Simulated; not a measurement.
# CaIr2: what a guessed cell relaxes into

Aim: relax a trial structure of CaIr2 and see where it ends.

Method: DFT PBE, scalar-relativistic, plane waves, PAW.

## 1. The system as given

It takes space group P6/mmm (No. 191, hexagonal). The conventional cell has a = 3.702 Å, b = 3.702 Å, c = 3.827 Å, α = 90.00°, β = 90.00°, γ = 120.00°. Ca (site symmetry 6/mmm) is surrounded by 12 Ir at 2.87 Å. Around Ir (site symmetry -6m2) lie 3 Ir at 2.14 Å.

Structure file:

```xyz
3
Lattice="3.7024 0.0000 0.0000 -1.8512 3.2064 0.0000 0.0000 0.0000 3.8270" Properties=species:S:1:pos:R:3 pbc="T T T"
Ca    0.0000    0.0000    0.0000
Ir    0.0000    2.1376    1.9135
Ir    1.8512    1.0688    1.9135
```

The cell is invented: species swapped into a database cell of CrB2 (P6/mmm, No. 191), with Ca on the Cr sites and Ir on the B sites. The dimensions are guesses.

## 2. The guess as it stands, on a coarse mesh

Contents of input.yaml:

```yaml
crystal:
  lattice:
    - [3.70238877, 0.0, 0.0]
    - [-1.85119438, 3.20636273, 0.0]
    - [0.0, 0.0, 3.82704825]
  atoms:
    - { symbol: Ca, position: [0.0, 0.0, 0.0] }
    - { symbol: Ir, position: [0.33333333, 0.66666667, 0.5] }
    - { symbol: Ir, position: [0.66666667, 0.33333333, 0.5] }
basis:
  ecutwfc: 420
kpoints:
  mp_grid: { grid: [6, 6, 4] }
hamiltonian:
  xc: pbe
scf:
  occupations: { method: gaussian, width: 0.1 }
  lower_state_search: "off"
output:
  forces: true
  stress: true
  eigenvalues: true
```

Run with:

```bash
dft run input.yaml --threads 1 --pin off --max-ram 2560MiB --backend cpu --events-out ev --progress --plain --runs-dir out
```

The program printed, cut to the lines that bear on the results:

```text
[...]
SCF converged after 7 iterations
Free energy (F): -25682.494949 eV
[...]
E sigma→0 (E₀):  -25682.485457 eV
Entropy (-TS):   -0.018984 eV (-6.328 meV/atom)
Fermi energy:    21.228017 eV
[...]
--- Forces (eV/Å), atoms counted from 1 ---
  atom   1  Ca     0.00000000     0.00000000     0.00000000
  atom   2  Ir    -0.00000000     0.00000000     0.00000000
  atom   3  Ir     0.00000000    -0.00000000    -0.00000000
[...]
--- Stress (GPa, compression-positive) ---
      148.745720      -0.000000      -0.000000
       -0.000000     148.745720       0.000000
        0.000000       0.000000      50.494505
  P = ⅓ Tr σ = 115.9953 GPa (1159.953 kbar)
--- Band table (eV; the first three rows and the last of 21) ---
  k-point 0: bands = ["-71.9662", "-71.3311", "-30.1594", "-30.1594", "-28.7383", "-28.0407", "-27.7407", "-27.7407", "-18.2685", "0.5659", "0.6164", "0.6164", "11.8142", "14.4985", "15.6302", "15.6302", "16.9485", "16.9485", "17.4068", "17.4068", "19.7736", "19.7736", "19.9569", [...]
[...]
```

It took 1.4 s on 1 thread of Arm Neoverse V2, shared host; peak memory 0.29 GiB.

Read-out: pressure 116.0 GPa, largest force 0.00 eV/Å, gap on this mesh none (metal). A guess like this is first relaxed loosely on the coarse mesh.

## 3. A loose first relaxation

input.yaml: that of step 2 with these lines changed.

```diff
@@ -22 +22,6 @@
   eigenvalues: true
+relax:
+  adjacent_minimum: "off"
+  f_tol: 0.04
+  max_steps: 70
+  cell: { stress_tol: 0.4 }
```

Run with:

```bash
dft run input.yaml --threads 1 --pin off --max-ram 2560MiB --backend cpu --events-out ev --progress --plain --runs-dir out
```

The program printed:

```text
Warning: RAYON_NUM_THREADS=1 ignored (pool sized by the plan → 1); use --threads N
Engine: dft, aarch64-unknown-linux-gnu
Pseudopotentials: kind: paw
Pseudopotential: Ca, paw, valence charge 10, recommended cutoff 420 eV (normal), Ca.paw
Pseudopotential: Ir, paw, valence charge 17, recommended cutoff 420 eV (normal), Ir.paw
Functional definition: PBE
  parameter kappa = 0.804
  parameter beta = 0.06672455060314922
  exchange = pbe_x(kappa = kappa, mu = beta*pi^2/3)
  correlation = pbe_c(beta = beta)
Crystal: 3 atoms, lattice volume = 45.432 Å³
Basis set: ecut = 420 eV, 901 PW (Γ), exchange–correlation on 50×50×54 points (8 copies of the dense FFT grid, shifted against one another)
Bands: 27, of which v1, the nominal top of the filled ones, is band 22 counted from 1 (21 counted from 0)
Symmetry: 24 space group operations
Space group: P6/mmm (ITA 191), of the structure as read, at distance tolerance 3.6e-5 Å
k-points: 21 of 144
Non-local potential: Ca, projectors of the file, l = 0: 3, l = 1: 2, l = 2: 2
Non-local potential: Ir, projectors of the file, l = 0: 3, l = 1: 2, l = 2: 2, l = 3: 1
PAW form: soft (Blöchl's): semilocal exchange-correlation on the pseudo side does not see the compensation charge
PAW one-centre angular grid: Ca, 110 points (default); XC on 64 Gauss nodes
PAW one-centre angular grid: Ir, 590 points (default); XC on 64 Gauss nodes
Initial density: superposition of atomic densities (neutral atoms: chi_scale 0, normalization atom), corrected by the library's trained network
Initial wavefunctions: pseudopotential atomic-orbital guess
Functional: x = pbe(κ = 0.804, μ = 0.2195149727645171), c = pbe(β = 0.06672455060314922)
SCF iter   1: F=—  HF=-25682.548930 eV  |F-HF|=—  |Δ(HF+E_count)|=         —  Δρ=1.54e-2  dr2=1.62e-1  ethr=1.77e-3  ⟨swp⟩=6.1  Hψ=2503  notcnv=0
preconditioner: auto → Kerker (q_TF=auto, 2.714 Å⁻¹)  [metal: Δε(μ)=0.053 eV  Ē_g=11.290 eV  σ=0.100 eV  W_gap=0.29  n_scr=20 (ndim 8)  ℏωp=28.1 eV  f_vac=0.000  D(μ)=3.32/eV (n_scr^D=28)]
SCF iter   2: F=—  HF=-25682.514356 eV  |F-HF|=—  |Δ(HF+E_count)|=   3.46e-2  Δρ=8.05e-3  dr2=5.16e-2  ethr=3.68e-4  ⟨swp⟩=1.4  Hψ=745  notcnv=0  defer=1
preconditioner: auto → Resta (q_TF=auto, 2.714 Å⁻¹)  ε∞=7.2  [insulator: Δε(μ)=0.164 eV  Ē_g=11.282 eV  σ=0.100 eV  W_gap=0.51  n_scr=20 (ndim 8)  ℏωp=28.1 eV  f_vac=0.000  D(μ)=3.58/eV (n_scr^D=40)  ε∞_Penn≈7.2]
SCF iter   3: F=—  HF=-25682.496066 eV  |F-HF|=—  |Δ(HF+E_count)|=   1.83e-2  Δρ=2.20e-3  dr2=3.70e-3  ethr=1.17e-4  ⟨swp⟩=2.1  Hψ=790  notcnv=0  defer=1
SCF iter   4: F=—  HF=-25682.495049 eV  |F-HF|=—  |Δ(HF+E_count)|=   1.02e-3  Δρ=6.91e-4  dr2=3.95e-4  ethr=8.41e-6  ⟨swp⟩=2.0  Hψ=713  notcnv=0  defer=1
SCF iter   5: F=—  HF=-25682.494938 eV  |F-HF|=—  |Δ(HF+E_count)|=   1.11e-4  Δρ=1.54e-4  dr2=7.86e-6  ethr=8.98e-7  ⟨swp⟩=2.0  Hψ=789  notcnv=0  defer=1
SCF iter   6: F=—  HF=-25682.494949 eV  |F-HF|=—  |Δ(HF+E_count)|=   1.01e-5  Δρ=2.47e-5  dr2=2.10e-7  ethr=1.79e-8  ⟨swp⟩=2.0  Hψ=820  notcnv=0  defer=4
SCF iter   7: F=-25682.494949 eV  HF=-25682.494949 eV  |F-HF|=1.61e-9  |Δ(HF+E_count)|=   6.99e-8  Δρ=4.70e-6  dr2=6.99e-9  ethr=2.27e-10  ⟨swp⟩=6.2  Hψ=2261  notcnv=0
SCF 1 converged in 7 iterations: F = -25682.494949 eV  dr2 = 6.99e-9
relax step   1: F+E_penalty+E_count = -25682.49494858 eV  Δ(F+E_penalty+E_count) = +0.000e0 eV  max|allowed force component| = 9.406e-17 eV/Å  Δτ_max = 0.0000 Å  P = +115.995 GPa  Ω = 45.432 Å³  (7 SCF iters, dr2 threshold 1.00e-7 eV, accepted)
Crystal: 3 atoms, lattice volume = 50.870 Å³
Basis set: ecut = 420 eV, 997 PW (Γ), exchange–correlation on 50×50×54 points (8 copies of the dense FFT grid, shifted against one another)
Initial density: handed on by an earlier stage of this run
Initial wavefunctions: those handed on with the density
iter 1 solved again at ethr=8.04e-5 eV; its pass at ethr=3.10e-3 eV (dr2=3.54e-2 eV) is discarded
SCF iter   1: F=—  HF=-25685.769505 eV  |F-HF|=—  |Δ(HF+E_count)|=         —  Δρ=7.42e-3  dr2=3.60e-2  ethr=8.04e-5  ⟨swp⟩=1.7  Hψ=3015  notcnv=0
preconditioner: auto → Kerker (q_TF=auto, 2.663 Å⁻¹)  [metal: Δε(μ)=0.018 eV  Ē_g=10.608 eV  σ=0.100 eV  W_gap=0.10  n_scr=20 (ndim 8)  ℏωp=26.5 eV  f_vac=0.000  D(μ)=4.76/eV (n_scr^D=70)]
SCF iter   2: F=—  HF=-25685.764864 eV  |F-HF|=—  |Δ(HF+E_count)|=   4.64e-3  Δρ=4.13e-3  dr2=1.21e-2  ethr=8.04e-5  ⟨swp⟩=2.0  Hψ=657  notcnv=0
SCF iter   3: F=—  HF=-25685.761909 eV  |F-HF|=—  |Δ(HF+E_count)|=   2.96e-3  Δρ=1.03e-3  dr2=9.85e-4  ethr=2.76e-5  ⟨swp⟩=2.1  Hψ=821  notcnv=0
SCF iter   4: F=—  HF=-25685.761562 eV  |F-HF|=—  |Δ(HF+E_count)|=   3.47e-4  Δρ=2.78e-4  dr2=3.56e-5  ethr=2.24e-6  ⟨swp⟩=2.0  Hψ=741  notcnv=0
SCF iter   5: F=—  HF=-25685.761568 eV  |F-HF|=—  |Δ(HF+E_count)|=   6.27e-6  Δρ=6.18e-5  dr2=2.78e-6  ethr=8.09e-8  ⟨swp⟩=2.2  Hψ=792  notcnv=0
SCF iter   6: F=—  HF=-25685.761568 eV  |F-HF|=—  |Δ(HF+E_count)|=   1.09e-7  Δρ=1.81e-5  dr2=3.07e-7  ethr=6.82e-10  ⟨swp⟩=5.0  Hψ=2259  notcnv=0
SCF iter   7: F=-25685.761568 eV  HF=-25685.761568 eV  |F-HF|=7.35e-10  |Δ(HF+E_count)|=   5.49e-8  Δρ=5.26e-6  dr2=1.58e-8  ethr=6.82e-10  ⟨swp⟩=4.2  Hψ=1805  notcnv=0
SCF 2 converged in 7 iterations: F = -25685.761568 eV  dr2 = 1.58e-8
relax step   2: F+E_penalty+E_count = -25685.76156794 eV  Δ(F+E_penalty+E_count) = -3.267e0 eV  max|allowed force component| = 1.018e-16 eV/Å  Δτ_max = 0.0000 Å  P = +58.299 GPa  Ω = 50.870 Å³  energy of the carried Pulay correction = -2.344e-3 eV  (7 SCF iters, dr2 threshold 3.00e-7 eV, accepted)
Crystal: 3 atoms, lattice volume = 57.893 Å³
Basis set: ecut = 420 eV, 1141 PW (Γ), exchange–correlation on 50×50×54 points (8 copies of the dense FFT grid, shifted against one another)
iter 1 solved again at ethr=2.97e-4 eV; its pass at ethr=3.10e-3 eV (dr2=1.31e-1 eV) is discarded
SCF iter   1: F=—  HF=-25687.423440 eV  |F-HF|=—  |Δ(HF+E_count)|=         —  Δρ=1.21e-2  dr2=1.34e-1  ethr=2.97e-4  ⟨swp⟩=1.0  Hψ=2823  notcnv=0
preconditioner: auto → Kerker (q_TF=auto, 2.606 Å⁻¹)  [metal: Δε(μ)=0.012 eV  Ē_g=10.061 eV  σ=0.100 eV  W_gap=0.07  n_scr=20 (ndim 8)  ℏωp=24.9 eV  f_vac=0.000  D(μ)=5.90/eV (n_scr^D=70)]
SCF iter   2: F=—  HF=-25687.401391 eV  |F-HF|=—  |Δ(HF+E_count)|=   2.20e-2  Δρ=5.79e-3  dr2=3.98e-2  ethr=2.97e-4  ⟨swp⟩=2.0  Hψ=636  notcnv=0
SCF iter   3: F=—  HF=-25687.392138 eV  |F-HF|=—  |Δ(HF+E_count)|=   9.25e-3  Δρ=1.55e-3  dr2=2.84e-3  ethr=9.05e-5  ⟨swp⟩=2.1  Hψ=831  notcnv=0
SCF iter   4: F=—  HF=-25687.391228 eV  |F-HF|=—  |Δ(HF+E_count)|=   9.10e-4  Δρ=3.77e-4  dr2=7.97e-5  ethr=6.45e-6  ⟨swp⟩=2.0  Hψ=770  notcnv=0
SCF iter   5: F=—  HF=-25687.391255 eV  |F-HF|=—  |Δ(HF+E_count)|=   2.66e-5  Δρ=8.55e-5  dr2=5.32e-6  ethr=1.81e-7  ⟨swp⟩=2.0  Hψ=829  notcnv=0
SCF iter   6: F=—  HF=-25687.391256 eV  |F-HF|=—  |Δ(HF+E_count)|=   6.67e-7  Δρ=2.32e-5  dr2=5.56e-7  ethr=1.21e-8  ⟨swp⟩=2.5  Hψ=780  notcnv=0
SCF iter   7: F=-25687.391256 eV  HF=-25687.391256 eV  |F-HF|=8.83e-9  |Δ(HF+E_count)|=   2.44e-8  Δρ=6.73e-6  dr2=4.47e-8  ethr=6.82e-10  ⟨swp⟩=4.8  Hψ=1965  notcnv=0
SCF 3 converged in 7 iterations: F = -25687.391256 eV  dr2 = 4.47e-8
relax step   3: F+E_penalty+E_count = -25687.39125559 eV  Δ(F+E_penalty+E_count) = -1.630e0 eV  max|allowed force component| = 1.542e-16 eV/Å  Δτ_max = 0.0000 Å  P = +21.231 GPa  Ω = 57.893 Å³  energy of the carried Pulay correction = -4.948e-3 eV  (7 SCF iters, dr2 threshold 3.00e-7 eV, accepted)
[... 12 lines left out ...]
relax step   4: F+E_penalty+E_count = -25687.78255444 eV  Δ(F+E_penalty+E_count) = -3.913e-1 eV  max|allowed force component| = 8.943e-17 eV/Å  Δτ_max = 0.0000 Å  P = +3.865 GPa  Ω = 63.759 Å³  energy of the carried Pulay correction = -6.838e-3 eV  (7 SCF iters, dr2 threshold 3.00e-7 eV, accepted)
[... 12 lines left out ...]
relax step   5: F+E_penalty+E_count = -25687.80187752 eV  Δ(F+E_penalty+E_count) = -1.932e-2 eV  max|allowed force component| = 6.476e-17 eV/Å  Δτ_max = 0.0000 Å  P = +0.535 GPa  Ω = 64.828 Å³  energy of the carried Pulay correction = -7.182e-3 eV  (6 SCF iters, dr2 threshold 3.00e-7 eV, accepted)
[... 14 lines left out ...]
relax step   6: F+E_penalty+E_count = -25687.80260844 eV  Δ(F+E_penalty+E_count) = -7.309e-4 eV  max|allowed force component| = 8.327e-17 eV/Å  Δτ_max = 0.0000 Å  P = +0.008 GPa  Ω = 64.921 Å³  energy of the carried Pulay correction = -7.218e-3 eV  (6 SCF iters, dr2 threshold 3.00e-7 eV, accepted)
[... 11 lines left out ...]
relax step   7: F+E_penalty+E_count = -25687.87164380 eV  Δ(F+E_penalty+E_count) = -6.904e-2 eV  max|allowed force component| = 8.327e-17 eV/Å  Δτ_max = 0.0000 Å  P = +2.215 GPa  Ω = 64.921 Å³  stress off target by 2.34e0 GPa  SCF on the basis re-selected at this cell (its energy is not comparable with the rows above)  (6 SCF iters)
[... 13 lines left out ...]
relax step   8: F+E_penalty+E_count = -25687.88048536 eV  Δ(F+E_penalty+E_count) = -8.842e-3 eV  max|allowed force component| = 1.141e-16 eV/Å  Δτ_max = 0.0000 Å  P = +0.443 GPa  Ω = 66.052 Å³  energy of the carried Pulay correction = -2.827e-4 eV  (6 SCF iters, dr2 threshold 3.00e-7 eV, accepted)
[... 11 lines left out ...]
relax step   9: F+E_penalty+E_count = -25687.88111237 eV  Δ(F+E_penalty+E_count) = -6.270e-4 eV  max|allowed force component| = 1.449e-16 eV/Å  Δτ_max = 0.0000 Å  P = -0.020 GPa  Ω = 66.475 Å³  energy of the carried Pulay correction = -3.944e-4 eV  (6 SCF iters, dr2 threshold 3.00e-7 eV, accepted)
iter 1 solved again at ethr=1.52e-6 eV; its pass at ethr=3.10e-3 eV (dr2=6.68e-4 eV) is discarded
SCF iter   1: F=—  HF=-25687.881300 eV  |F-HF|=—  |Δ(HF+E_count)|=         —  Δρ=1.61e-4  dr2=5.66e-7  ethr=1.52e-6  ⟨swp⟩=2.8  Hψ=3656  notcnv=0
eigensolver tolerance schedule: the retry pair's looser diagonalisation over-reported the residual by 1177.96 of it (diagonalisation noise at 1.36 of the residual, at the tolerance the schedule requests for it); recorded, not acted on — ethr = c·dr2/N_el stays at c = 1.0e-1
preconditioner: auto → Kerker (q_TF=auto, 2.547 Å⁻¹)  [metal: Δε(μ)=0.072 eV  Ē_g=9.598 eV  σ=0.100 eV  W_gap=0.36  n_scr=20 (ndim 8)  ℏωp=23.2 eV  f_vac=0.000  D(μ)=6.39/eV (n_scr^D=82)]
SCF iter   2: F=—  HF=-25687.881385 eV  |F-HF|=—  |Δ(HF+E_count)|=   8.51e-5  Δρ=8.16e-5  dr2=1.42e-7  ethr=1.29e-9  ⟨swp⟩=2.1  Hψ=980  notcnv=0
iter 3 did not close the SCF: its close was put off for the readings that it lacked (scf_convergence_deferred on its scf_iter line)
SCF iter   3: F=-25687.881424 eV  HF=-25687.881424 eV  |F-HF|=6.86e-9  |Δ(HF+E_count)|=   3.89e-5  Δρ=1.68e-6  dr2=5.02e-10  ethr=3.22e-10  ⟨swp⟩=2.0  Hψ=972  notcnv=0
iter 4 did not close the SCF: its close was put off for the readings that it lacked (scf_convergence_deferred on its scf_iter line)
SCF iter   4: F=-25687.881424 eV  HF=-25687.881424 eV  |F-HF|=2.18e-11  |Δ(HF+E_count)|=   6.94e-9  Δρ=3.42e-7  dr2=1.04e-10  ethr=1.14e-12  ⟨swp⟩=2.6  Hψ=956  notcnv=0
iter 5 did not close the SCF: its close was put off for the readings that it lacked (scf_convergence_deferred on its scf_iter line)
SCF iter   5: F=-25687.881424 eV  HF=-25687.881424 eV  |F-HF|=3.64e-12  |Δ(HF+E_count)|=    0.00e0  Δρ=1.10e-7  dr2=1.99e-11  ethr=1.00e-12  ⟨swp⟩=1.0  Hψ=567  notcnv=0
iter 6 did not close the SCF: its close was put off for the readings that it lacked (scf_convergence_deferred on its scf_iter line)
SCF iter   6: F=-25687.881424 eV  HF=-25687.881424 eV  |F-HF|=1.09e-11  |Δ(HF+E_count)|=  7.28e-12  Δρ=3.37e-8  dr2=1.16e-12  ethr=1.00e-12  ⟨swp⟩=1.0  Hψ=567  notcnv=0
SCF iter   7: F=-25687.881424 eV  HF=-25687.881424 eV  |F-HF|=1.09e-11  |Δ(HF+E_count)|=  1.09e-11  Δρ=1.19e-8  dr2=1.97e-13  ethr=1.00e-12  ⟨swp⟩=1.0  Hψ=1218  notcnv=0
SCF 10 converged in 7 iterations: F = -25687.881424 eV  dr2 = 1.97e-13
relax step  10: F+E_penalty+E_count = -25687.88142380 eV  Δ(F+E_penalty+E_count) = -3.114e-4 eV  max|allowed force component| = 1.480e-16 eV/Å  Δτ_max = 0.0000 Å  P = -0.037 GPa  Ω = 66.475 Å³  stress off target by 5.14e-2 GPa  SCF on the basis re-selected at this cell (its energy is not comparable with the rows above)  (7 SCF iters)
basis re-selected at this cell: Δ(F+E_penalty+E_count) = -3.114e-4 eV, ΔP = -0.017 GPa vs the last step (what re-selecting the basis moved, of the pressure what is left beyond the Pulay correction that the steps carried, after the strain that the cell walked since its last selection, with what the two solves' SCF thresholds leave and, on support functions, any second-order correction that the steps lacked; it is no measure of the basis error at this ecutwfc). This SCF's stress stands 5.14e-2 GPa from its target on what of the cell is left free (relax.cell.stress_tol is 4.00e-1 GPa) and its largest allowed force component is 1.48e-16 eV/Å (relax.f_tol is 4.00e-2 eV/Å): within both
SCF converged after 7 iterations
Free energy (F): -25687.881424 eV
Harris-Foulkes:  -25687.881424 eV  (|F-HF|=1.09e-11)
Internal energy: -25687.849488 eV  (E = F + TS)
E sigma→0 (E₀):  -25687.865456 eV
Entropy (-TS):   -0.031936 eV (-10.645 meV/atom)
Fermi energy:    13.065692 eV
--- Per-component energies (eV) ---
  E_band       = -646.357912
  E_kinetic    = 1517.546398
  E_local      = -4581.707900  (includes V_loc(G=0)·N_el)
  E_nonlocal   = 212.535370
  E_hartree    = 1751.143612
  E_xc         = -670.378254
  E_vxc        = -767.468674  (∫ρ·V_xc dr)
  E_paw        = -19305.820743  (= ΣΔE_a)
  E_vpaw       = -529.550454  (= ΣTr[D̂ρ^β])
  E_aug_tail   = 0.000109  (compensation charges beyond the density's cutoff)
  E_ewald      = -4611.168080
  E_smearing   = -0.031936  (= −TS)
  E_closure    = -0.000000  (closes the sum)
  Σ components = -25687.881424   (vs F -25687.881424, Δ=0.00e0)
--- Forces (eV/Å), atoms counted from 1 ---
  atom   1  Ca    -0.00000000    -0.00000000     0.00000000
  atom   2  Ir     0.00000000    -0.00000000     0.00000000
  atom   3  Ir    -0.00000000     0.00000000    -0.00000000
  max |Σ_I F_I| component: 4.22e-30 eV/Å
--- Stress (GPa, compression-positive) ---
       -0.051413      -0.000000       0.000000
        0.000000      -0.051413       0.000000
        0.000000       0.000000      -0.008212
  P = ⅓ Tr σ = -0.0370 GPa (-0.370 kbar)
--- Band table (eV; the first three rows and the last of 21) ---
  k-point 0: bands = ["-78.9988", "-78.8568", "-36.3311", "-36.3311", "-35.6817", "-35.5204", "-35.5204", "-35.4835", "-27.1958", "-8.2136", "-8.2136", "-8.1693", "5.8825", "9.0623", "9.8193", "9.8193", "10.2553", "10.2553", "10.3486", "10.3486", "12.3437", "12.4138", "12.4138", "15.9182", "16.3115", "16.3115", "16.6506"]
  k-point 1: bands = ["-78.9988", "-78.8568", "-36.3310", "-36.3310", "-35.6824", "-35.5204", "-35.5204", "-35.4839", "-27.1947", "-8.2129", "-8.2129", "-8.1917", "6.1893", "9.4690", "9.6466", "9.6466", "10.2445", "10.2445", "10.2843", "10.2843", "12.5232", "12.5232", "12.6194", "13.5897", "16.9670", "16.9670", "17.3252"]
  k-point 2: bands = ["-78.9988", "-78.8568", "-36.3310", "-36.3310", "-35.6831", "-35.5204", "-35.5204", "-35.4842", "-27.1935", "-8.2138", "-8.2122", "-8.2122", "6.5216", "9.4989", "9.4989", "10.1501", "10.1501", "10.3004", "10.3004", "10.8047", "11.0685", "12.6222", "12.6222", "12.9335", "17.8049", "17.8049", "17.8118"]
  k-point 20: bands = ["-78.9281", "-78.9281", "-36.4249", "-35.9304", "-35.9304", "-35.5839", "-35.5839", "-35.4192", "-27.1905", "-8.2506", "-8.2506", "-8.1943", "7.5508", "8.7065", "8.7777", "8.7777", "10.4353", "10.4353", "11.6187", "11.6187", "12.8300", "12.8300", "13.6510", "14.3026", "15.1701", "15.1701", "15.5281"]
--- Relaxed structure (8 steps of the walk, 8 accepted, 2 SCFs on fresh bases) ---
  F+E_penalty+E_count = -25687.88142380 eV   max|allowed force component| = 1.480e-16 eV/Å   (the final SCF, on the basis selected at the relaxed cell)
  cell:  # Å, volume = 66.4754 Å³
    - [4.206405351111706, -3.2797331194444383e-9, 1.1323933300167e-33]
    - [-2.103202672715521, 3.6428538943174056, -9.411630782883024e-34]
    - [2.0656253441063177e-34, -4.518555440232571e-34, 4.33818358067497]
  atoms:
    - { symbol: Ca, position: [-2.6425610090749205e-34, 1.3347972775928813e-35, 1.1497673023549485e-34] }
    - { symbol: Ir, position: [0.3333333333333334, 0.6666666666666667, 0.5] }
    - { symbol: Ir, position: [0.6666666666666669, 0.3333333333333333, 0.5] }
```

It took 17 s on 1 thread of Arm Neoverse V2, shared host; peak memory 0.33 GiB.

Step by step:

| step | E - E(step 1) (eV/cell) | largest force component (eV/Å) | pressure (GPa) | volume (Å³) |
| --- | --- | --- | --- | --- |
| 1 | 0.0000 | 0.0000 | 116.00 | 45.43 |
| 2 | -3.2666 | 0.0000 | 58.30 | 50.87 |
| 3 | -4.8963 | 0.0000 | 21.23 | 57.89 |
| 4 | -5.2876 | 0.0000 | 3.87 | 63.76 |
| 5 | -5.3069 | 0.0000 | 0.54 | 64.83 |
| 6 | -5.3077 | 0.0000 | 0.01 | 64.92 |
| 7 | -5.3767 | 0.0000 | 2.22 | 64.92 |
| 8 | -5.3855 | 0.0000 | 0.44 | 66.05 |
| 9 | -5.3862 | 0.0000 | -0.02 | 66.48 |
| 10 | -5.3865 | 0.0000 | -0.04 | 66.48 |

Step 1 is the start. Steps 7, 10 each repeat the geometry before them on a plane-wave basis chosen anew, so the energy can jump there without any move.

|  | before | after | change |
| --- | --- | --- | --- |
| a (Å) | 3.702 | 4.206 | +13.6 % |
| b (Å) | 3.702 | 4.206 | +13.6 % |
| c (Å) | 3.827 | 4.338 | +13.4 % |
| volume (Å³/atom) | 15.14 | 22.16 | +46.3 % |
| shortest distance (Å) | 2.138 | 2.429 | +13.6 % |
| space group (0.01 Å) | P6/mmm | P6/mmm | same |

Forces and stress were held to the start's 24 operations: a distortion of lower symmetry was not tested.

(Continued in part 2 of 2.)
